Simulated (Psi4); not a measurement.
**wB97X/def2-SVP (core potential) run of BI3 (boron triiodide)**

Aim: the vertical ionisation energy of BI3 (boron triiodide) at wB97X/def2-SVP (core potential), from 2 runs. 

The results are computed with Psi4 1.11.

1 further run of the same task is left out (set aside as unsound or not needed).

## (1) The structure to begin with

BI3: 4 atoms, total charge 0, spin state singlet. SMILES: `IB(I)I`. Geometry: relaxed at PBE0-D4/def2-TZVP.

Bond lengths: I1–B2 2.110 Å, B2–I3 2.110 Å, B2–I4 2.110 Å. Angles: I1–B2–I3 120.0°, I1–B2–I4 120.0°, I3–B2–I4 120.0°.

## (2) Energy and gradient at wB97X/def2-SVP (core potential)

Input file job.inp:

```
memory 1.6 GB

molecule mol {
  I
  B 1 2.110419
  I 2 2.110334 1 119.99795
  I 2 2.110401 3 119.99842 1 179.99477
  units angstrom
  symmetry c1
  no_reorient
  no_com
}

set {
  basis                def2-SVP
  puream               true
  e_convergence        1e-09
  d_convergence        1e-08
  scf_type             pk
  dft_radial_points    99
  dft_spherical_points 590
}

e_tot, wfn = gradient("wb97x", return_wfn=True)
oeprop(wfn, "MULLIKEN_CHARGES", "LOWDIN_CHARGES", "WIBERG_LOWDIN_INDICES", title="WB97X")
print_variables()
```

Command:

```console
$ psi4 job.inp job.out -n 1
```

job.out:

```text
[...]
    !!!  WARNING: ECP capability is in beta. Please check occupations closely.  !!!
[...]
  Running in c1 symmetry.
[...]
  Nuclear repulsion =  365.474882942670149
[...]
  Multiplicity = 1
[...]
  Nalpha       = 40
  Nbeta        = 40
[...]
    Number of basis functions: 92
[...]
   @RKS iter   1:  -917.89081979849425   -9.15184e+00   6.62562e-03 DIIS/ADIIS
[...]
   @RKS iter  12:  -918.13920819088139   -1.02318e-11   5.66450e-09 DIIS
[...]
    Orbital Energies [Eh]
    ---------------------
    Doubly Occupied:
       1A     -6.984987     2A     -6.960506     3A     -6.960505
       4A     -6.960502     5A     -4.993544     6A     -4.993543
       7A     -4.993539     8A     -4.983987     9A     -4.983985
      10A     -4.983981    11A     -4.980978    12A     -4.980974
      13A     -4.980973    14A     -2.049850    15A     -2.049825
      16A     -2.049824    17A     -2.047066    18A     -2.047060
      19A     -2.047059    20A     -2.044682    21A     -2.044681
      22A     -2.044614    23A     -2.036477    24A     -2.036450
      25A     -2.036449    26A     -2.036313    27A     -2.036311
      28A     -2.036292    29A     -0.882944    30A     -0.833001
      31A     -0.832999    32A     -0.583204    33A     -0.478923
      34A     -0.478921    35A     -0.436346    36A     -0.376416
[...]
  @RKS Final Energy:  -918.13920819088139
   => Energetics <=
    Nuclear Repulsion Energy =            365.4748829426701491
    One-Electron Energy =               -2315.8424260620713540
    Two-Electron Energy =                1081.8155457478355856
    DFT Exchange-Correlation Energy =     -49.5872108193156080
    Empirical Dispersion Energy =           0.0000000000000000
    VV10 Nonlocal Energy =                  0.0000000000000000
    Total Energy =                       -918.1392081908812770
[...]
 Multipole Moments:
 ------------------------------------------------------------------------------------
     Multipole            Electronic (a.u.)      Nuclear  (a.u.)        Total (a.u.)
 ------------------------------------------------------------------------------------
 L = 1.  Multiply by 2.5417464519 to convert [e a0] to [Debye]
 Dipole X            :         -0.0002946            0.0002892           -0.0000055
 Dipole Y            :         -0.0001460            0.0000808           -0.0000652
 Dipole Z            :          0.0000629            0.0000019            0.0000649
 Magnitude           :                                                    0.0000922
[...]
  -Total Gradient:
     Atom            X                  Y                   Z
    ------   -----------------  -----------------  -----------------
       1       -0.000001511401     0.000001683054     0.004902193921
       2        0.000004288155    -0.000008764862     0.000007906163
       3       -0.000001515972     0.004260601294    -0.002461235910
       4       -0.000001126071    -0.004255696857    -0.002447100004
[...]
  Mulliken Charges: (a.u.)
   Center  Symbol    Alpha    Beta     Spin     Total
       1     I    12.48128 12.48128  0.00000  0.03743
       2     B     2.55618  2.55618  0.00000 -0.11235
       3     I    12.48126 12.48126  0.00000  0.03747
       4     I    12.48128 12.48128  0.00000  0.03745
   Total alpha = 40.00000, Total beta = 40.00000, Total charge =  0.00000
  Lowdin Charges: (a.u.)
   Center  Symbol    Alpha    Beta     Spin     Total
       1     I    12.39229 12.39229  0.00000  0.21542
       2     B     2.82317  2.82317  0.00000 -0.64634
[...]
```

Run time: 20 s. Hardware: 1 thread of AMD EPYC 9R45 (Zen 5), shared host; peak memory 0.82 GiB.

## (3) The doublet cation at the same level

Input file job.inp:

```
memory 1600 MB

molecule molecule1 {
  1 2
  I
  B 1 2.110419
  I 2 2.110334 1 119.99795
  I 2 2.110401 3 119.99842 1 179.99477
  symmetry c1
}

set {
  basis def2-SVP
  reference uks
  puream true
  e_convergence 1e-09
  d_convergence 1e-08
  scf_type pk
  dft_radial_points 99
  dft_spherical_points 590
  maxiter 200
}

energy_value, wavefunction = gradient("wb97x", return_wfn=True)
```

Command:

```console
$ psi4 -i job.inp -o job.out -n 1
```

job.out:

```text
[...]
    !!!  WARNING: ECP capability is in beta. Please check occupations closely.  !!!
[...]
  Running in c1 symmetry.
[...]
  Nuclear repulsion =  365.474882942670149
[...]
  Multiplicity = 2
[...]
  Nalpha       = 40
  Nbeta        = 39
[...]
    Number of basis functions: 92
[...]
   @UKS iter   1:  -917.63248849110357   -8.91334e+00   5.33500e-03 DIIS/ADIIS
[...]
   @UKS iter  21:  -917.78823381688790   -5.22959e-12   5.80114e-09 DIIS
[...]
   @S^2 Observed:                7.573765134E-01
[...]
    Orbital Energies [Eh]
    ---------------------
    Alpha Occupied:
       1A     -7.172417     2A     -7.168511     3A     -7.168478
       4A     -7.168473     5A     -5.198887     6A     -5.198857
       7A     -5.198853     8A     -5.194917     9A     -5.194880
      10A     -5.194875    11A     -5.188443    12A     -5.188412
      13A     -5.188408    14A     -2.256305    15A     -2.256272
      16A     -2.256262    17A     -2.255282    18A     -2.255254
      19A     -2.255200    20A     -2.250047    21A     -2.250017
      22A     -2.250013    23A     -2.246386    24A     -2.246349
      25A     -2.246335    26A     -2.245486    27A     -2.245454
      28A     -2.245444    29A     -1.084123    30A     -1.036999
      31A     -1.036977    32A     -0.776513    33A     -0.674479
      34A     -0.674477    35A     -0.624129    36A     -0.580637
[...]
  @UKS Final Energy:  -917.78823381688790
   => Energetics <=
    Nuclear Repulsion Energy =            365.4748829426701491
    One-Electron Energy =               -2299.6344206112325992
    Two-Electron Energy =                1065.8129327991298396
    DFT Exchange-Correlation Energy =     -49.4416289474553139
    Empirical Dispersion Energy =           0.0000000000000000
    VV10 Nonlocal Energy =                  0.0000000000000000
    Total Energy =                       -917.7882338168880096
[...]
 Multipole Moments:
 ------------------------------------------------------------------------------------
     Multipole            Electronic (a.u.)      Nuclear  (a.u.)        Total (a.u.)
 ------------------------------------------------------------------------------------
 L = 1.  Multiply by 2.5417464519 to convert [e a0] to [Debye]
 Dipole X            :         -0.0002945            0.0002892           -0.0000054
 Dipole Y            :         -0.0005562            0.0000808           -0.0004754
 Dipole Z            :          0.0002190            0.0000019            0.0002209
 Magnitude           :                                                    0.0005243
[...]
  -Total Gradient:
     Atom            X                  Y                   Z
    ------   -----------------  -----------------  -----------------
       1       -0.000001157369     0.000007527987    -0.006424234137
       2        0.000004133322    -0.000022550024     0.000013620581
       3       -0.000001177703    -0.005545772468     0.003202092125
       4       -0.000001671498     0.005557554572     0.003211861784
[...]
```

It took 28 s on 1 thread of AMD EPYC 9R45 (Zen 5), shared host; peak memory 0.83 GiB.

## (4) What came out

At wB97X/def2-SVP (core potential):

| quantity | value |
| --- | --- |
| singlet BI3: total energy | -918.13921 Eh |
| singlet BI3: dipole moment | 0.00 D |
| singlet BI3: HOMO energy | -9.46 eV |
| singlet BI3: LUMO energy | -0.43 eV |
| singlet BI3: HOMO–LUMO gap | 9.03 eV |
| singlet BI3: largest force on an atom | 0.253 eV/Å |
| doublet cation: total energy | -917.78823 Eh |
| doublet cation: HOMO energy (highest over α and β) | -14.44 eV |
| doublet cation: LUMO energy (lowest over α and β) | -9.64 eV |
| doublet cation: ⟨S²⟩ | 0.757 |
| doublet cation: largest force on an atom | 0.330 eV/Å |
| vertical ionisation energy (to the doublet cation) | 9.550 eV |

The vertical ionisation energy comes to 9.55 eV (921 kJ/mol). The largest force (singlet BI3) is 0.25 eV/Å: the shape isn't a stationary point for this species at this level. −ε(HOMO) before ionisation, 9.46 eV, is 0.09 eV below this ionisation energy.
